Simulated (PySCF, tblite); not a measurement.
**C5H7NP2: geometry, infrared bands and NMR shifts**

What infrared bands and NMR shifts should C5H7NP2 (`C=CC/P=P/CC#N`) show?

The runs use tblite 0.8.0 and PySCF 2.14.0, with density-fitted response routines of our own; the level of theory stands in each step. All values are computed, except where a source is named. Atoms count from 0, in the outputs and in this text.

## 1. The starting structure

15 atoms, charge 0, multiplicity 1; geometry from: force field or distance geometry start.

Bonds of the start (Å): C0–C1 1.33, C1–C2 1.48, C2–P3 1.85, P3–P4 2.01, P4–C5 1.85, C5–C6 1.48, C6–N7 1.17, C0–H8 1.10, C0–H9 1.10, C1–H10 1.11, C2–H11 1.10, C2–H12 1.10, C5–H13 1.11, C5–H14 1.11.

## 2. Relaxing the molecule with GFN2-xTB

The job: settings as JSON, then the geometry in Å.

```
{"job": {"kind": "relax", "xc": "GFN2-xTB", "basis": "xTB"}, "charge": 0, "multiplicity": 1}
C     -2.945700    -0.814700     0.367100
C     -2.078400     0.172400     0.141100
C     -1.492100     0.272400    -1.216100
P      0.341500     0.082500    -1.085800
P      1.168400     0.646300     0.651600
C      2.995000     0.502000     0.918300
C      3.536400    -0.479900    -0.046600
N      3.972400    -1.246400    -0.816800
H     -3.217500    -1.495000    -0.452900
H     -3.403600    -0.928800     1.364200
H     -1.792400     0.860400     0.959100
H     -1.701500     1.281300    -1.612000
H     -1.954100    -0.441300    -1.918300
H      3.107400     0.093200     1.945500
H      3.459900     1.503500     0.779800
```

Run with:

```
$ OMP_NUM_THREADS=1 python probes_run.py task.json out
```

The driver reads the jobs from task.json and runs them one after another.

Output:

```text
step      E/eV     max force
  0    -601.49266    3.272
  1    -601.74313    7.977
  2    -601.94138    4.343
  3    -602.10929    0.802
  4    -602.16016    0.767
  5    -602.21895    1.343
  6    -602.25599    0.694
  7    -602.27758    0.511
  8    -602.31007    0.940
  9    -602.33672    1.071
 10    -602.35945    0.621
 11    -602.37140    0.236
 12    -602.37793    0.340
 13    -602.38500    0.420
 14    -602.39036    0.290
 15    -602.39393    0.140
 16    -602.39642    0.184
 17    -602.39863    0.170
 18    -602.40091    0.162
 19    -602.40367    0.147
 20    -602.40705    0.161
 21    -602.41053    0.182
 22    -602.41321    0.157
 23    -602.41508    0.099
 24    -602.41661    0.139
 25    -602.41818    0.138
 26    -602.41985    0.107
 27    -602.42129    0.100
 28    -602.42241    0.085
 29    -602.42331    0.089
 30    -602.42402    0.075
 31    -602.42447    0.055
 32    -602.42477    0.047
 33    -602.42505    0.044
 34    -602.42535    0.054
 35    -602.42559    0.041
 36    -602.42575    0.037
 37    -602.42592    0.039
 38    -602.42620    0.059
 39    -602.42665    0.084
 40    -602.42717    0.081
 41    -602.42760    0.049
 42    -602.42795    0.051
 43    -602.42835    0.083
 44    -602.42885    0.105
 45    -602.42931    0.080
 46    -602.42962    0.038
 47    -602.42985    0.041
 48    -602.43013    0.067
 49    -602.43057    0.095
 50    -602.43109    0.095
 51    -602.43158    0.064
 52    -602.43205    0.057
 53    -602.43256    0.090
 54    -602.43305    0.104
 55    -602.43348    0.074
 56    -602.43385    0.042
 57    -602.43423    0.061
 58    -602.43474    0.130
 59    -602.43545    0.141
 60    -602.43635    0.251
 61    -602.43645    0.183
 62    -602.43803    0.094
 63    -602.43917    0.100
 64    -602.44172    0.266
 65    -602.44397    0.287
 66    -602.44916    0.212
 67    -602.45377    0.211
 68    -602.45520    0.283
 69    -602.45885    0.203
 70    -602.46085    0.105
 71    -602.46339    0.067
 72    -602.46497    0.072
 73    -602.46569    0.058
 74    -602.46616    0.054
 75    -602.46673    0.065
 76    -602.46739    0.090
 77    -602.46795    0.062
 78    -602.46830    0.035
 79    -602.46850    0.038
 80    -602.46871    0.044
 81    -602.46898    0.043
 82    -602.46927    0.039
 83    -602.46942    0.028
 84    -602.46949    0.020
 85    -602.46954    0.015
 86    -602.46958    0.017
 87    -602.46962    0.019
 88    -602.46966    0.016
 89    -602.46969    0.013
 90    -602.46972    0.013
 91    -602.46975    0.014
 92    -602.46979    0.014
 93    -602.46981    0.010
 94    -602.46981    0.008
```

Along the way: (not every step is listed)

| step | energy from step 0 (eV) | largest force (eV/Å) |
| --- | --- | --- |
| 0 | 0.0000 | 3.2721 |
| 1 | -0.2505 | 7.9773 |
| 2 | -0.4487 | 4.3430 |
| 3 | -0.6166 | 0.8022 |
| 4 | -0.6675 | 0.7674 |
| 5 | -0.7263 | 1.3432 |
| 6 | -0.7633 | 0.6943 |
| 7 | -0.7849 | 0.5114 |
| 8 | -0.8174 | 0.9395 |
| 16 | -0.9038 | 0.1836 |
| 24 | -0.9239 | 0.1387 |
| 32 | -0.9321 | 0.0469 |
| 40 | -0.9345 | 0.0809 |
| 48 | -0.9375 | 0.0667 |
| 56 | -0.9412 | 0.0415 |
| 64 | -0.9491 | 0.2657 |
| 72 | -0.9723 | 0.0719 |
| 80 | -0.9760 | 0.0443 |
| 88 | -0.9770 | 0.0160 |
| 89 | -0.9770 | 0.0129 |
| 90 | -0.9771 | 0.0130 |
| 91 | -0.9771 | 0.0142 |
| 92 | -0.9771 | 0.0141 |
| 93 | -0.9772 | 0.0103 |
| 94 | -0.9772 | 0.0076 |

Close pairs (by a distance rule), those that changed most:

| bond | before (Å) | after (Å) | change (Å) |
| --- | --- | --- | --- |
| C5–C6 | 1.479 | 1.430 | -0.049 |
| P4–C5 | 1.852 | 1.898 | +0.047 |
| C2–P3 | 1.848 | 1.875 | +0.027 |
| C0–H9 | 1.103 | 1.076 | -0.027 |
| C6–N7 | 1.171 | 1.144 | -0.027 |
| P3–P4 | 2.005 | 2.031 | +0.026 |
| C1–H10 | 1.106 | 1.083 | -0.023 |
| C0–H8 | 1.100 | 1.078 | -0.022 |

The final coordinates are the input of the step that follows.

## 3. Harmonic vibrations with GFN2-xTB

The job: settings as JSON, then the geometry in Å.

```
{"job": {"kind": "ir", "xc": "GFN2-xTB", "basis": "xTB"}, "charge": 0, "multiplicity": 1}
C     -2.563169    -0.822258     0.509236
C     -2.046732     0.311132     0.066059
C     -1.359253     0.456762    -1.242358
P      0.502738     0.639482    -1.113151
P      0.780787     0.144755     0.837439
C      2.672180     0.299431     0.881411
C      3.258353    -0.587233    -0.075785
N      3.693436    -1.313488    -0.845573
H     -2.530661    -1.725866    -0.077232
H     -3.043412    -0.890877     1.469521
H     -2.092285     1.208375     0.670926
H     -1.715211     1.343632    -1.775842
H     -1.542572    -0.412226    -1.881714
H      3.010546     0.027751     1.885153
H      2.970840     1.328618     0.669999
```

Output:

```text
mode    cm-1     km/mol
  1      11.5      3.98
  2      42.3      1.36
  3      64.7      1.06
  4      91.3      1.71
  5     143.6      3.04
  6     151.7      2.10
  7     227.6      5.65
  8     316.1      0.79
  9     362.9      2.84
 10     402.9      2.01
 11     471.0      1.22
 12     594.0     14.40
 13     655.1      8.60
 14     687.8     27.71
 15     734.7     13.28
 16     792.5      7.79
 17     796.9      0.16
 18     888.9     12.18
 19     950.8      8.91
 20     996.3     16.79
 21    1010.2     11.46
 22    1048.7     11.81
 23    1058.3      5.00
 24    1155.9     32.76
 25    1170.6      5.84
 26    1196.8      0.25
 27    1286.9      4.32
 28    1387.0      7.37
 29    1403.7      2.68
 30    1435.9      3.30
 31    1698.6     12.47
 32    2393.0    259.52
 33    2930.1     10.26
 34    2946.8      6.14
 35    2949.7      2.33
 36    2959.6      2.44
 37    3045.2     23.71
 38    3101.9     16.88
 39    3134.2     30.43
```

Which atoms move in the most intense modes:

| cm⁻¹ | km/mol | atoms |
| --- | --- | --- |
| 594 | 14.4 | C1 23 %, P3 21 %, H9 20 %, H8 13 % |
| 688 | 27.7 | C5 41 %, P4 32 %, P3 11 % |
| 996 | 16.8 | C5 39 %, N7 23 %, H14 17 %, H13 10 % |
| 1156 | 32.8 | H13 47 %, C5 29 %, H14 18 % |
| 2393 | 259.5 | C6 60 %, N7 39 % |
| 3045 | 23.7 | H10 92 % |
| 3102 | 16.9 | H8 74 %, H9 21 % |
| 3134 | 30.4 | H9 71 %, H8 18 % |

## 4. NMR shieldings: PBE0/pcSseg-1

Same as in step 3 but for these lines:

```diff
@@ -1,2 +1,2 @@
-{"job": {"kind": "ir", "xc": "GFN2-xTB", "basis": "xTB"}, "charge": 0, "multiplicity": 1}
+{"job": {"kind": "nmr", "xc": "PBE0", "basis": "pcSseg-1"}, "charge": 0, "multiplicity": 1}
 C     -2.563169    -0.822258     0.509236
```

With the program's defaults for keys left out, this is: GIAO PBE0/pcSseg-1 NMR shielding, non-relativistic, gas phase.

Output:

```text
coarse grid: 14080 points
cycle   1  E = -931.4058063823  dE =  9.674e-01  |g| = 5.050e-01  |ddm| = 3.732e+00
cycle   2  E = -931.2490847057  dE =  1.567e-01  |g| = 9.760e-01  |ddm| = 1.291e+00
cycle   3  E = -931.4657613697  dE = -2.167e-01  |g| = 1.638e-01  |ddm| = 8.688e-01
cycle   4  E = -931.4716015434  dE = -5.840e-03  |g| = 4.973e-02  |ddm| = 1.670e-01
cycle   5  E = -931.4720060741  dE = -4.045e-04  |g| = 3.117e-02  |ddm| = 9.239e-02
cycle   6  E = -931.4723364285  dE = -3.304e-04  |g| = 5.267e-03  |ddm| = 4.577e-02
cycle   7  E = -931.4723453549  dE = -8.926e-06  |g| = 1.637e-03  |ddm| = 8.943e-03
final grid: 128488 points
cycle   8  E = -931.5206131276  dE = -2.617e-05  |g| = 7.892e-03  |ddm| = 2.751e-02
cycle   9  E = -931.5206037417  dE =  9.386e-06  |g| = 9.712e-03  |ddm| = 1.681e-02
cycle  10  E = -931.5206292617  dE = -2.552e-05  |g| = 1.740e-03  |ddm| = 1.079e-02
cycle  11  E = -931.5206302635  dE = -1.002e-06  |g| = 3.779e-04  |ddm| = 2.572e-03
cycle  12  E = -931.5206303029  dE = -3.941e-08  |g| = 1.608e-04  |ddm| = 5.428e-04
cycle  13  E = -931.5206303074  dE = -4.470e-09  |g| = 7.251e-05  |ddm| = 1.439e-04
cycle  14  E = -931.5206303086  dE = -1.221e-09  |g| = 1.657e-05  |ddm| = 7.637e-05
cycle  15  E = -931.5206303087  dE = -6.980e-11  |g| = 3.799e-06  |ddm| = 1.796e-05
converged SCF energy = -931.5206303087

GIAO shielding tensors (ppm)
atom      isotropic    diamagn.    paramagn.     s11        s22        s33       span
  0 C       60.875     253.900    -193.024    -50.470     74.838    158.257    208.728
  1 C       44.284     259.655    -215.370    -74.507     51.360    156.000    230.506
  2 C      135.691     255.639    -119.948    109.030    145.018    153.025     43.994
  3 P     -432.299     969.611   -1401.910  -1497.699   -224.345    425.148   1922.847
  4 P     -312.771     969.704   -1282.476  -1342.851     -7.875    412.412   1755.263
  5 C      171.035     257.054     -86.019    156.900    172.301    183.905     27.006
  6 C       62.215     260.830    -198.615    -65.068    -40.468    292.179    357.247
  7 N      -35.298     339.551    -374.849   -210.269   -171.768    276.142    486.412
  8 H       26.237      31.675      -5.438     22.377     25.823     30.512      8.135
  9 H       25.963      29.748      -3.785     22.733     25.669     29.486      6.752
 10 H       25.513      32.751      -7.237     23.143     26.131     27.266      4.123
 11 H       27.574      30.870      -3.296     23.955     26.055     32.713      8.758
 12 H       27.998      32.469      -4.471     25.148     26.998     31.849      6.701
 13 H       27.954      28.604      -0.650     23.820     26.164     33.879     10.060
 14 H       28.275      29.166      -0.891     24.940     26.125     33.762      8.822
```

Wall time 39 s (1 thread of AMD EPYC 7R43, shared host); peak memory 0.82 GiB.

The references, computed at this level on geometries of the same kind, shield at (ppm): 1H TMS 31.72, 13C TMS 186.9, 15N NH3 267.7, 31P H3PO4 318.4. Their shielding less the atom's gives the shift. The references are single molecules in the gas phase, so shifts against H2O, NH3 or PH3 are not on the usual liquid scales. Atoms listed in one row are averaged.

| atoms | environment | σ (ppm) | δ (ppm) | δ scaled to CDCl3 |
| --- | --- | --- | --- | --- |
| C1 | alkene CH | 44.3 | 142.6 | 137.3 |
| C0 | terminal =CH2 carbon | 60.9 | 126.0 | 121.1 |
| C6 | nitrile carbon | 62.2 | 124.7 | 119.8 |
| C2 | allylic sp3 CH2 bonded to P | 135.7 | 51.2 | 48.1 |
| C5 | sp3 CH2 bonded to P, α to a nitrile | 171.0 | 15.9 | 13.6 |
| H10 | hydrogen on an alkene CH | 25.51 | 6.20 | 5.95 |
| H9 | hydrogen on a terminal =CH2 carbon | 25.96 | 5.75 | 5.53 |
| H8 | hydrogen on a terminal =CH2 carbon | 26.24 | 5.48 | 5.27 |
| H11, H12 | hydrogen on an allylic sp3 CH2 bonded to P | 27.79 | 3.93 | 3.81 |
| H13, H14 | hydrogen on an sp3 CH2 bonded to P, α to a nitrile | 28.11 | 3.60 | 3.50 |
| P3 | phosphorus bonded to C, P | -432.3 | 750.7 | – |
| P4 | phosphorus bonded to C, P | -312.8 | 631.1 | – |
| N7 | nitrile nitrogen | -35.3 | 303.0 | – |

The scaled column applies a straight-line fit of computed shieldings to shifts measured in CDCl3 (root-mean-square error 0.16 ppm for H, 1.9 ppm for C).

The run also stored atomic charges by several schemes (e):

| atoms | Mulliken | IAO | Hirshfeld | ESP fit |
| --- | --- | --- | --- | --- |
| C0 | -0.11 | -0.31 | -0.10 | -0.61 |
| C1 | -0.28 | -0.14 | -0.05 | -0.21 |
| C2 | -0.41 | -0.43 | -0.11 | 0.38 |
| P3 | 0.17 | 0.16 | 0.08 | -0.16 |
| P4 | 0.13 | 0.14 | 0.07 | -0.01 |
| C5 | -0.43 | -0.48 | -0.10 | -0.14 |
| C6 | 0.05 | 0.13 | 0.06 | 0.35 |
| N7 | -0.24 | -0.25 | -0.23 | -0.46 |

Mayer bond orders: C0–C1 1.95, C1–C2 1.03, C2–P3 0.94, P3–P4 1.86, P4–C5 0.88, C5–C6 1.01, C6–N7 3.04.

## 5. Outcome

| quantity | value |
| --- | --- |
| strongest single infrared mode (GFN2-xTB) | 2393 cm⁻¹, 260 km/mol |
| zero-point energy (GFN2-xTB) | 66.8 kcal/mol |
| 13C shifts against TMS (PBE0/pcSseg-1) | 142.6, 126.0, 124.7, 51.2, 15.9 ppm |
| 1H shifts against TMS (PBE0/pcSseg-1) | 6.20, 5.75, 5.48, 3.93, 3.60 ppm |
| 31P shifts against H3PO4 (PBE0/pcSseg-1) | 750.7, 631.1 ppm |
| 15N shifts against NH3 (PBE0/pcSseg-1) | 303.0 ppm |

**Reading.** The optimisation took 94 steps and gained 0.977 eV; among the bonded pairs, C5–C6 changed most, from 1.479 to 1.430 Å. All 39 modes are real, so the xTB geometry is a minimum. The strongest single mode, at 2393 cm⁻¹, moves mainly C6 and N7. Unscaled tight-binding wavenumbers are off by several per cent, some by more. Its intensities can rank the bands wrongly. The most deshielded carbon is C1 (alkene CH), at 142.6 ppm: the olefinic region. The most deshielded hydrogen is H10 (hydrogen on an alkene CH), at 6.20 ppm: a vinylic proton, deshielded by the sp2 carbon and the C=C anisotropy. At PBE0/pcSseg-1: The largest span, 1923 ppm, is at P3, where the paramagnetic term is -1402 ppm.
